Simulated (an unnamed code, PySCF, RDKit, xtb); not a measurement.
# Which structure has the formula CH6GeOSi?, part 2 of 3

Task: start from the formula CH6GeOSi, draw up candidate structures, narrow them down in stages, and characterise the one that lies lowest at 298.15 K.

xtb, the unnamed code and PySCF; isolated molecules.

**6. Refinement at B3LYP/6-31G***

3 candidates are relaxed at B3LYP/6-31G* (chosen among the lowest in one piece). The first, c814:

input.yaml

```yaml
crystal:
  periodic: [false, false, false]
  atoms:
    - {symbol: C, position_ang: [0.339551, -1.384910, 0.737687]}
    - {symbol: Ge, position_ang: [-0.950204, 0.860620, -2.661973]}
    - {symbol: O, position_ang: [0.060141, 0.664901, -1.253195]}
    - {symbol: Si, position_ang: [0.615869, 0.433057, 0.268528]}
    - {symbol: H, position_ang: [2.041558, 0.767186, 0.178254]}
    - {symbol: H, position_ang: [0.772287, -1.605814, 1.708307]}
    - {symbol: H, position_ang: [0.793082, -2.056905, 0.012965]}
    - {symbol: H, position_ang: [-2.424362, 1.023659, -1.836375]}
    - {symbol: H, position_ang: [-0.103371, 1.337467, 1.169411]}
    - {symbol: H, position_ang: [-0.720119, -1.622771, 0.784931]}
basis:
  gaussian: {orbitals: 6-31G_st_-spherical.json}
hamiltonian: {xc: {name: B3LYP}}
scf: {lower_state_search: off}
relax: {f_tol: 0.003}
```

The basis set 6-31G* is read from a file made from the Basis Set Exchange's data (not shown).

Started as:

```console
dft run input.yaml --threads 2 --pin off --max-ram 4350MiB --events-out events.jsonl --progress --plain --runs-dir runs
```

The log of the run:

```text
Warning: RAYON_NUM_THREADS=2 ignored (pool sized by the plan → 2); use --threads N
The last accepted step is kept in runs//last_step.txt (removed where the run ends without a failure and the disk answers)
Functional definition: B3LYP
  name "B3LYP"
  parameter a0 = 0.2
  parameter ax = 0.72
  parameter ac = 0.81
  exchange = (1 - a0 - ax)*slater_x + ax*b88_x + a0*exact_x
  correlation = (1 - ac)*vwn_rpa_c + ac*lyp_c
these checks for a lower state are left out or cut short: stability, starts, cluster_reference, orbital_swaps, neighbouring_geometries, increment
1022 factors; integrals over basis functions are off by at most 5.7e-4 eV
mean field evaluation 1: about -67562.9412 eV, gradient 6.8e1 eV
mean field evaluation 2: about -67518.9829 eV, gradient 1.5e2 eV
mean field evaluation 4: about -67571.9190 eV, gradient 8.9e0 eV
mean field evaluation 8: about -67572.1382 eV, gradient 3.7e-1 eV
mean field evaluation 16: about -67572.1384 eV, gradient 1.1e-5 eV
mean field -67572.13844955 eV, -2483.2302859805 hartree, gradient 2.5e-6 eV, S^2 0.000000; 0 other end points of the search recorded, 0 dependent functions left out
the calculation of the forces begins
reference -67572.13870121 eV, -2483.2302952288 hartree; 33, 33 occupied and 57, 57 virtual orbitals, 1022 factors
relax step   1: F+E_penalty+E_count = -67572.13844955 eV  Δ(F+E_penalty+E_count) = +0.000e0 eV  max|allowed force component| = 1.289e0 eV/Å  Δτ_max = 0.0000 Å  (16 SCF iters, accepted)
these checks for a lower state are left out or cut short: stability, starts, cluster_reference, orbital_swaps, neighbouring_geometries, increment
1022 factors; integrals over basis functions are off by at most 5.9e-4 eV
mean field -67572.23843486 eV, -2483.2339603727 hartree, gradient 9.1e-7 eV, S^2 0.000000; 0 other end points of the search recorded, 0 dependent functions left out
the calculation of the forces begins
reference -67572.23868708 eV, -2483.2339696419 hartree; 33, 33 occupied and 57, 57 virtual orbitals, 1022 factors
relax step   2: F+E_penalty+E_count = -67572.23843486 eV  Δ(F+E_penalty+E_count) = -9.999e-2 eV  max|allowed force component| = 6.082e-1 eV/Å  Δτ_max = 0.0811 Å  (21 SCF iters, accepted)
these checks for a lower state are left out or cut short: stability, starts, cluster_reference, orbital_swaps, neighbouring_geometries, increment
1022 factors; integrals over basis functions are off by at most 6.0e-4 eV
mean field evaluation 32: about -67572.2544 eV, gradient 7.0e-7 eV
mean field -67572.25444852 eV, -2483.2345488641 hartree, gradient 8.9e-7 eV, S^2 0.000000; 0 other end points of the search recorded, 0 dependent functions left out
the calculation of the forces begins
reference -67572.25470130 eV, -2483.2345581536 hartree; 33, 33 occupied and 57, 57 virtual orbitals, 1022 factors
relax step   3: F+E_penalty+E_count = -67572.25444852 eV  Δ(F+E_penalty+E_count) = -1.601e-2 eV  max|allowed force component| = 1.707e-1 eV/Å  Δτ_max = 0.0397 Å  (21 SCF iters, accepted)
[... from here on, the SCF cycles and remarks between the steps are left out ...]
relax step   4: F+E_penalty+E_count = -67572.27643864 eV  Δ(F+E_penalty+E_count) = -2.199e-2 eV  max|allowed force component| = 2.949e-1 eV/Å  Δτ_max = 0.1411 Å  (20 SCF iters, accepted)
relax step   5: F+E_penalty+E_count = -67572.29450632 eV  Δ(F+E_penalty+E_count) = -1.807e-2 eV  max|allowed force component| = 6.139e-1 eV/Å  Δτ_max = 0.1956 Å  (19 SCF iters, accepted)
relax step   6: F+E_penalty+E_count = -67572.31763437 eV  Δ(F+E_penalty+E_count) = -2.313e-2 eV  max|allowed force component| = 3.376e-1 eV/Å  Δτ_max = 0.1305 Å  (20 SCF iters, accepted)
relax step   7: F+E_penalty+E_count = -67572.32299362 eV  Δ(F+E_penalty+E_count) = -5.359e-3 eV  max|allowed force component| = 1.711e-1 eV/Å  Δτ_max = 0.0771 Å  (20 SCF iters, accepted)
relax step   8: F+E_penalty+E_count = -67572.32608872 eV  Δ(F+E_penalty+E_count) = -3.095e-3 eV  max|allowed force component| = 3.778e-2 eV/Å  Δτ_max = 0.0710 Å  (20 SCF iters, accepted)
relax step   9: F+E_penalty+E_count = -67572.32543941 eV  Δ(F+E_penalty+E_count) = +6.493e-4 eV  max|allowed force component| = 1.106e-1 eV/Å  Δτ_max = 0.0466 Å  (21 SCF iters, rejected (line search))
relax step  10: F+E_penalty+E_count = -67572.32651003 eV  Δ(F+E_penalty+E_count) = -4.213e-4 eV  max|allowed force component| = 2.589e-2 eV/Å  Δτ_max = 0.0228 Å  (21 SCF iters, accepted)
relax step  11: F+E_penalty+E_count = -67572.32677356 eV  Δ(F+E_penalty+E_count) = -2.635e-4 eV  max|allowed force component| = 4.198e-2 eV/Å  Δτ_max = 0.0349 Å  (21 SCF iters, accepted)
relax step  12: F+E_penalty+E_count = -67572.32710376 eV  Δ(F+E_penalty+E_count) = -3.302e-4 eV  max|allowed force component| = 3.403e-2 eV/Å  Δτ_max = 0.0335 Å  (22 SCF iters, accepted)
relax step  13: F+E_penalty+E_count = -67572.32758005 eV  Δ(F+E_penalty+E_count) = -4.763e-4 eV  max|allowed force component| = 7.325e-2 eV/Å  Δτ_max = 0.1663 Å  (20 SCF iters, accepted)
relax step  14: F+E_penalty+E_count = -67572.32811886 eV  Δ(F+E_penalty+E_count) = -5.388e-4 eV  max|allowed force component| = 4.678e-2 eV/Å  Δτ_max = 0.0274 Å  (22 SCF iters, accepted)
relax step  15: F+E_penalty+E_count = -67572.32876591 eV  Δ(F+E_penalty+E_count) = -6.470e-4 eV  max|allowed force component| = 4.737e-2 eV/Å  Δτ_max = 0.0557 Å  (21 SCF iters, accepted)
relax step  16: F+E_penalty+E_count = -67572.32956949 eV  Δ(F+E_penalty+E_count) = -8.036e-4 eV  max|allowed force component| = 1.226e-1 eV/Å  Δτ_max = 0.1962 Å  (20 SCF iters, accepted)
relax step  17: F+E_penalty+E_count = -67572.33024256 eV  Δ(F+E_penalty+E_count) = -6.731e-4 eV  max|allowed force component| = 6.962e-2 eV/Å  Δτ_max = 0.0247 Å  (15 SCF iters, accepted)
relax step  18: F+E_penalty+E_count = -67572.33099603 eV  Δ(F+E_penalty+E_count) = -7.535e-4 eV  max|allowed force component| = 2.954e-2 eV/Å  Δτ_max = 0.0477 Å  (21 SCF iters, accepted)
relax step  19: F+E_penalty+E_count = -67572.33172559 eV  Δ(F+E_penalty+E_count) = -7.296e-4 eV  max|allowed force component| = 8.641e-2 eV/Å  Δτ_max = 0.1492 Å  (20 SCF iters, accepted)
relax step  20: F+E_penalty+E_count = -67572.33212863 eV  Δ(F+E_penalty+E_count) = -4.030e-4 eV  max|allowed force component| = 6.446e-2 eV/Å  Δτ_max = 0.0525 Å  (21 SCF iters, accepted)
relax step  21: F+E_penalty+E_count = -67572.33245900 eV  Δ(F+E_penalty+E_count) = -3.304e-4 eV  max|allowed force component| = 1.817e-2 eV/Å  Δτ_max = 0.0434 Å  (21 SCF iters, accepted)
relax step  22: F+E_penalty+E_count = -67572.33262547 eV  Δ(F+E_penalty+E_count) = -1.665e-4 eV  max|allowed force component| = 2.852e-2 eV/Å  Δτ_max = 0.0620 Å  (22 SCF iters, accepted)
relax step  23: F+E_penalty+E_count = -67572.33275347 eV  Δ(F+E_penalty+E_count) = -1.280e-4 eV  max|allowed force component| = 1.868e-2 eV/Å  Δτ_max = 0.0190 Å  (21 SCF iters, accepted)
relax step  24: F+E_penalty+E_count = -67572.33281309 eV  Δ(F+E_penalty+E_count) = -5.962e-5 eV  max|allowed force component| = 1.493e-2 eV/Å  Δτ_max = 0.0118 Å  (15 SCF iters, accepted)
relax step  25: F+E_penalty+E_count = -67572.33282868 eV  Δ(F+E_penalty+E_count) = -1.559e-5 eV  max|allowed force component| = 1.093e-2 eV/Å  Δτ_max = 0.0085 Å  (14 SCF iters, accepted)
relax step  26: F+E_penalty+E_count = -67572.33283546 eV  Δ(F+E_penalty+E_count) = -6.783e-6 eV  max|allowed force component| = 5.238e-3 eV/Å  Δτ_max = 0.0016 Å  (13 SCF iters, accepted)
these checks for a lower state are left out or cut short: stability, starts, cluster_reference, orbital_swaps, neighbouring_geometries, increment
1023 factors; integrals over basis functions are off by at most 5.9e-4 eV
mean field evaluation 192: about -67572.3328 eV, gradient 8.6e-2 eV
mean field -67572.33283891 eV, -2483.2374296575 hartree, gradient 1.9e-6 eV, S^2 0.000000; 0 other end points of the search recorded, 0 dependent functions left out
the calculation of the forces begins
reference -67572.33308792 eV, -2483.2374388086 hartree; 33, 33 occupied and 57, 57 virtual orbitals, 1023 factors
relax step  27: F+E_penalty+E_count = -67572.33283891 eV  Δ(F+E_penalty+E_count) = -3.445e-6 eV  max|allowed force component| = 8.846e-4 eV/Å  Δτ_max = 0.0021 Å  (13 SCF iters, accepted)
Total energy: -67572.33308792 eV, -2483.2374388086 hartree
Atom 0 at     0.431591    -1.459730     0.778631 Å, force    -0.000087    -0.000175    -0.000813 eV/Å
Atom 1 at    -1.158552     0.992252    -2.627998 Å, force    -0.000885     0.000369    -0.000459 eV/Å
Atom 2 at     0.092650     0.271465    -1.541313 Å, force     0.000774    -0.000460     0.000693 eV/Å
Atom 3 at     0.457393     0.288584     0.090336 Å, force    -0.000324     0.000382     0.000582 eV/Å
Atom 4 at     1.817263     0.874983     0.254339 Å, force    -0.000268    -0.000082     0.000162 eV/Å
Atom 5 at     0.712011    -1.455448     1.839495 Å, force     0.000163     0.000001     0.000226 eV/Å
Atom 6 at     1.137936    -2.105916     0.245730 Å, force    -0.000184     0.000019     0.000026 eV/Å
Atom 7 at    -1.982753     1.774286    -1.454464 Å, force     0.000116    -0.000141    -0.000272 eV/Å
Atom 8 at    -0.518055     1.144273     0.827027 Å, force     0.000514    -0.000098    -0.000250 eV/Å
Atom 9 at    -0.565052    -1.908260     0.696755 Å, force     0.000181     0.000184     0.000106 eV/Å
Dipole moment:    -0.113394    -0.057116     0.087343 e Å
Checks for a lower state left out: stability, starts, cluster_reference, orbital_swaps, neighbouring_geometries, increment
```

It took 80 s on 2 threads of Intel Xeon at 2.70GHz, shared host.

Energy change by step (eV): 0.0000, -0.1000, -0.1160, -0.1380, -0.1561, -0.1792, -0.1845, -0.1876, -0.1870, -0.1881, -0.1883, -0.1887, -0.1891, -0.1897, -0.1903, -0.1911, -0.1918, -0.1925, -0.1933, -0.1937, -0.1940, -0.1942, -0.1943, -0.1944, -0.1944, -0.1944, -0.1944.

After the run. Bond lengths: Ge2–O3 1.807 Å, C1–Si4 1.879 Å, O3–Si4 1.672 Å, Si4–H5 1.490 Å, C1–H6 1.097 Å, C1–H7 1.096 Å, Ge2–H8 1.633 Å, Si4–H9 1.492 Å, C1–H10 1.096 Å. Some angles: Ge2–O3–Si4 137.2°, C1–Si4–O3 110.2°, O3–Ge2–H8 96.2°, C1–Si4–H5 109.8°, C1–Si4–H9 110.1°, O3–Si4–H5 108.1°, O3–Si4–H9 110.2°, Si4–C1–H6 110.3°, Si4–C1–H7 111.2°, Si4–C1–H10 111.5°.

**7. Ranking at B3LYP/6-31G***

```tsv
label	spin	r2SCAN-D4/def2-SVP (kcal/mol)	B3LYP/6-31G*, relaxed (kcal/mol)	time
c814	singlet	0.0	0.0	80 s
c833a	singlet	1.3	2.6	98 s
c051a	singlet	19.1	22.4	2.1 min
```

c814: Bond lengths: Ge2–O3 1.807 Å, C1–Si4 1.879 Å, O3–Si4 1.672 Å, Si4–H5 1.490 Å, C1–H6 1.097 Å, C1–H7 1.096 Å, Ge2–H8 1.633 Å, Si4–H9 1.492 Å, C1–H10 1.096 Å. Some angles: Ge2–O3–Si4 137.2°, C1–Si4–O3 110.2°, O3–Ge2–H8 96.2°, C1–Si4–H5 109.8°, C1–Si4–H9 110.1°, O3–Si4–H5 108.1°, O3–Si4–H9 110.2°, Si4–C1–H6 110.3°, Si4–C1–H7 111.2°, Si4–C1–H10 111.5°.

c833a: Bond lengths: C1–Ge2 2.023 Å, Ge2–O3 1.821 Å, O3–Si4 1.660 Å, C1–H5 1.095 Å, C1–H6 1.098 Å, C1–H7 1.098 Å, Si4–H8 1.491 Å, Si4–H9 1.486 Å, Si4–H10 1.491 Å. Some angles: C1–Ge2–O3 98.8°, Ge2–O3–Si4 140.1°, Ge2–C1–H5 111.1°, Ge2–C1–H6 110.4°, Ge2–C1–H7 110.3°, O3–Si4–H8 111.5°, O3–Si4–H9 108.9°, O3–Si4–H10 111.5°, H5–C1–H6 108.7°, H5–C1–H7 108.7°.

c051a: Bond lengths: C1–Si4 1.881 Å, Ge2–Si4 2.413 Å, O3–Si4 1.538 Å, C1–H5 1.097 Å, C1–H6 1.097 Å, C1–H7 1.094 Å, Ge2–H8 1.548 Å, Ge2–H9 1.545 Å, Ge2–H10 1.544 Å. Some angles: C1–Si4–Ge2 114.4°, C1–Si4–O3 124.2°, Ge2–Si4–O3 121.5°, Si4–C1–H5 110.4°, Si4–C1–H6 110.3°, Si4–C1–H7 110.5°, Si4–Ge2–H8 111.2°, Si4–Ge2–H9 109.7°, Si4–Ge2–H10 109.9°, H5–C1–H6 107.4°.

**8. Vibrations and thermal terms**

The lowest few in one piece go on as finalists. Harmonic vibrations at B3LYP/6-31G* test each finalist and give the zero-point energy and the thermal terms. The first, c814:

input.yaml

```yaml
basis:
  gaussian:
    orbitals: 6-31G_st_-spherical.json
crystal:
  periodic: [false, false, false]
  atoms:
    - {symbol: C, position_ang: [0.431591, -1.459730, 0.778631]}
    - {symbol: Ge, position_ang: [-1.158552, 0.992252, -2.627998]}
    - {symbol: O, position_ang: [0.092650, 0.271465, -1.541313]}
    - {symbol: Si, position_ang: [0.457393, 0.288584, 0.090336]}
    - {symbol: H, position_ang: [1.817263, 0.874983, 0.254339]}
    - {symbol: H, position_ang: [0.712011, -1.455448, 1.839495]}
    - {symbol: H, position_ang: [1.137936, -2.105916, 0.245730]}
    - {symbol: H, position_ang: [-1.982753, 1.774286, -1.454464]}
    - {symbol: H, position_ang: [-0.518055, 1.144273, 0.827027]}
    - {symbol: H, position_ang: [-0.565052, -1.908260, 0.696755]}
hamiltonian:
  xc: {name: B3LYP}
scf:
  lower_state_search: "off"
phonons: {}
```

The basis set 6-31G* is read from a file made from the Basis Set Exchange's data (not shown).

Started as:

```console
dft run input.yaml --threads 2 --pin off --max-ram 4350MiB --events-out events.jsonl --progress --plain --runs-dir runs
```

The log of the run, shortened:

```text
Warning: RAYON_NUM_THREADS=2 ignored (pool sized by the plan → 2); use --threads N
Functional definition: B3LYP
  name "B3LYP"
[...]
1021 factors; integrals over basis functions are off by at most 5.9e-4 eV
[...]
mean field -67572.33288142 eV, -2483.2374312198 hartree, gradient 3.1e-6 eV, S^2 0.000000; 0 other end points of the search recorded, 0 dependent functions left out
[...]
Atom 9 at    -0.565052    -1.908260     0.696755 Å, force     0.000187     0.000206     0.000082 eV/Å
Dipole moment:    -0.113395    -0.057117     0.087341 e Å
Vibrations: 32.80 129.54 162.22 184.40 253.89 486.35 514.71 683.47 731.77 772.95 788.70 902.41 935.98 955.47 982.33 1331.47 1488.66 1495.46 1789.75 2223.69 2234.56 3045.48 3117.53 3128.37 cm⁻¹, zero-point energy 1.758838 eV
Checks for a lower state left out: stability, starts, cluster_reference, orbital_swaps, neighbouring_geometries, increment
```

Wall time 2.5 min (2 threads of Intel Xeon at 2.70GHz, shared host).

**9. Thermal terms of the finalists**

At 298.15 K and 1 atm, ideal gas, rigid rotor and harmonic oscillator:

```tsv
label	SMILES	spin	point group	lowest mode (cm⁻¹)	zero-point (kcal/mol)	G − E (kcal/mol)
c814	[CH3][SiH2][O][GeH] ‡	singlet	C1	33	40.6	19.6
c833a	[CH3][Ge][O][SiH3] ‡	singlet	Cs	57	40.6	19.8
c051a	C[Si](=O)[GeH3]	singlet	C1	9i	39.8	19.4
```

Chiral structures get −RT ln 2 for their mirror image.

‡ marks the bonded skeleton alone, with all bonds drawn single: no Lewis structure was assigned that passes a check against the bond lengths.

c051a keeps an imaginary mode, a small one that points to a nearly free motion; the harmonic terms are rough for it.

**10. The final energy**

Single points at CCSD(T)/def2-SVP + MP2/def2-TZVPP - MP2/def2-SVP on the refined geometries decide the order.

c814, CCSD(T)/def2-SVP:

input.yaml

```yaml
crystal:
  periodic: [false, false, false]
  atoms:
    - symbol: C
      position_ang: [0.431591, -1.459730, 0.778631]
    - symbol: Ge
      position_ang: [-1.158552, 0.992252, -2.627998]
    - symbol: O
      position_ang: [0.092650, 0.271465, -1.541313]
    - symbol: Si
      position_ang: [0.457393, 0.288584, 0.090336]
    - symbol: H
      position_ang: [1.817263, 0.874983, 0.254339]
    - symbol: H
      position_ang: [0.712011, -1.455448, 1.839495]
    - symbol: H
      position_ang: [1.137936, -2.105916, 0.245730]
    - symbol: H
      position_ang: [-1.982753, 1.774286, -1.454464]
    - symbol: H
      position_ang: [-0.518055, 1.144273, 0.827027]
    - symbol: H
      position_ang: [-0.565052, -1.908260, 0.696755]
basis:
  gaussian: {orbitals: def2-SVP}
correlation: {method: ccsd_t, frozen_orbitals: {O: 1, Ge: 9, Si: 5, C: 1, H: 0}}
```

Started as:

```console
dft run input.yaml --threads 2 --pin off --max-ram 4350MiB --events-out events.jsonl --progress --plain --runs-dir runs
```

The log of the run, shortened:

```text
Warning: RAYON_NUM_THREADS=2 ignored (pool sized by the plan → 2); use --threads N
Functional definition: HF
  name "HF"
[...]
1065 factors; integrals over basis functions are off by at most 1.1e-3 eV
[...]
mean field -67487.67008681 eV, -2480.1261309044 hartree, gradient 4.0e-6 eV, S^2 0.000000; 0 other end points of the search recorded, 0 dependent functions left out
16 core orbitals not correlated: weight in the atoms' cores, before any rotation towards them, 1.000 or more for the frozen orbitals, at most 0.000 for the correlated occupied ones
reference -67487.67008681 eV, -2480.1261309044 hartree; 17, 17 occupied and 75, 75 virtual orbitals, 1065 factors
second order -17.42237801 eV of doubles, -0.00000000 eV of singles
cycle   1  -17.78608282 eV  change   -3.6e-1 eV  update   1.2e-1
[...]
cycle  10  -18.52299626 eV  change    1.2e-5 eV  update   1.8e-5
perturbative correction -0.51680593 eV, -0.0189922677 hartree
Total energy: -67506.70988900 eV, -2480.8258307292 hartree
```

It took 13 s on 2 threads of Intel Xeon at 2.70GHz, shared host.

**11. c814 at MP2/def2-TZVPP**

input.yaml

```yaml
crystal:
  periodic: [false, false, false]
  atoms:
    - {symbol: C, position_ang: [0.431591, -1.459730, 0.778631]}
    - {symbol: Ge, position_ang: [-1.158552, 0.992252, -2.627998]}
    - {symbol: O, position_ang: [0.092650, 0.271465, -1.541313]}
    - {symbol: Si, position_ang: [0.457393, 0.288584, 0.090336]}
    - {symbol: H, position_ang: [1.817263, 0.874983, 0.254339]}
    - {symbol: H, position_ang: [0.712011, -1.455448, 1.839495]}
    - {symbol: H, position_ang: [1.137936, -2.105916, 0.245730]}
    - {symbol: H, position_ang: [-1.982753, 1.774286, -1.454464]}
    - {symbol: H, position_ang: [-0.518055, 1.144273, 0.827027]}
    - {symbol: H, position_ang: [-0.565052, -1.908260, 0.696755]}
basis:
  gaussian:
    orbitals: def2-TZVPP
correlation:
  method: mp2
  frozen_orbitals: {O: 1, Ge: 9, Si: 5, C: 1, H: 0}
```

Started as:

```console
dft run input.yaml --threads 2 --pin off --max-ram 4350MiB --events-out events.jsonl --progress --plain --runs-dir runs
```

The log of the run, shortened:

```text
Warning: RAYON_NUM_THREADS=2 ignored (pool sized by the plan → 2); use --threads N
Functional definition: HF
  name "HF"
[...]
1401 factors; integrals over basis functions are off by at most 1.1e-3 eV
[...]
mean field -67501.63629080 eV, -2480.6393794344 hartree, gradient 1.4e-6 eV, S^2 0.000000; 0 other end points of the search recorded, 0 dependent functions left out
16 core orbitals not correlated: weight in the atoms' cores, before any rotation towards them, 1.000 or more for the frozen orbitals, at most 0.000 for the correlated occupied ones
reference -67501.63629080 eV, -2480.6393794344 hartree; 17, 17 occupied and 203, 203 virtual orbitals, 1401 factors
second order -20.99450214 eV of doubles, -0.00000000 eV of singles
Total energy: -67522.63079293 eV, -2481.4109131573 hartree
```

Run time: 6.6 s. Hardware: 2 threads of Intel Xeon at 2.70GHz, shared host; peak memory 0.57 GiB.

**12. c833a at CCSD(T)/def2-SVP**

input.yaml

```yaml
crystal:
  periodic: [false, false, false]
  atoms:
    - symbol: C
      position_ang: [-0.286755, -0.909586, 2.013370]
    - symbol: Ge
      position_ang: [-2.177643, -0.257007, 2.318636]
    - symbol: O
      position_ang: [-2.185269, 1.133484, 1.143492]
    - symbol: Si
      position_ang: [-1.185825, 1.883190, 0.050724]
    - symbol: H
      position_ang: [-0.062135, -1.777747, 2.642548]
    - symbol: H
      position_ang: [-0.144174, -1.190934, 0.961281]
    - symbol: H
      position_ang: [0.433647, -0.112902, 2.243091]
    - symbol: H
      position_ang: [0.037579, 2.424274, 0.709640]
    - symbol: H
      position_ang: [-1.919834, 3.012307, -0.577489]
    - symbol: H
      position_ang: [-0.749959, 0.946424, -1.024670]
basis:
  gaussian: {orbitals: def2-SVP}
total_charge: 0
correlation: {method: ccsd_t, frozen_orbitals: {O: 1, Ge: 9, Si: 5, C: 1, H: 0}}
```

Started as:

```console
dft run input.yaml --threads 2 --pin off --max-ram 4350MiB --events-out events.jsonl --progress --plain --runs-dir runs
```

The log of the run, shortened:

```text
Warning: RAYON_NUM_THREADS=2 ignored (pool sized by the plan → 2); use --threads N
Functional definition: HF
  name "HF"
[...]
1064 factors; integrals over basis functions are off by at most 1.2e-3 eV
[...]
mean field -67487.56578866 eV, -2480.1222980181 hartree, gradient 4.8e-6 eV, S^2 0.000000; 0 other end points of the search recorded, 0 dependent functions left out
16 core orbitals not correlated: weight in the atoms' cores, before any rotation towards them, 1.000 or more for the frozen orbitals, at most 0.000 for the correlated occupied ones
reference -67487.56578866 eV, -2480.1222980181 hartree; 17, 17 occupied and 75, 75 virtual orbitals, 1064 factors
second order -17.45190806 eV of doubles, -0.00000000 eV of singles
cycle   1  -17.79942699 eV  change   -3.5e-1 eV  update   1.2e-1
[...]
cycle  10  -18.52788221 eV  change    1.0e-5 eV  update   1.5e-5
perturbative correction -0.52085869 eV, -0.0191412036 hartree
Total energy: -67506.61452955 eV, -2480.8223263342 hartree
```

Run time: 12 s. Hardware: 2 threads of Intel Xeon at 2.70GHz, shared host.


(Part 2 of 3 ends here.)
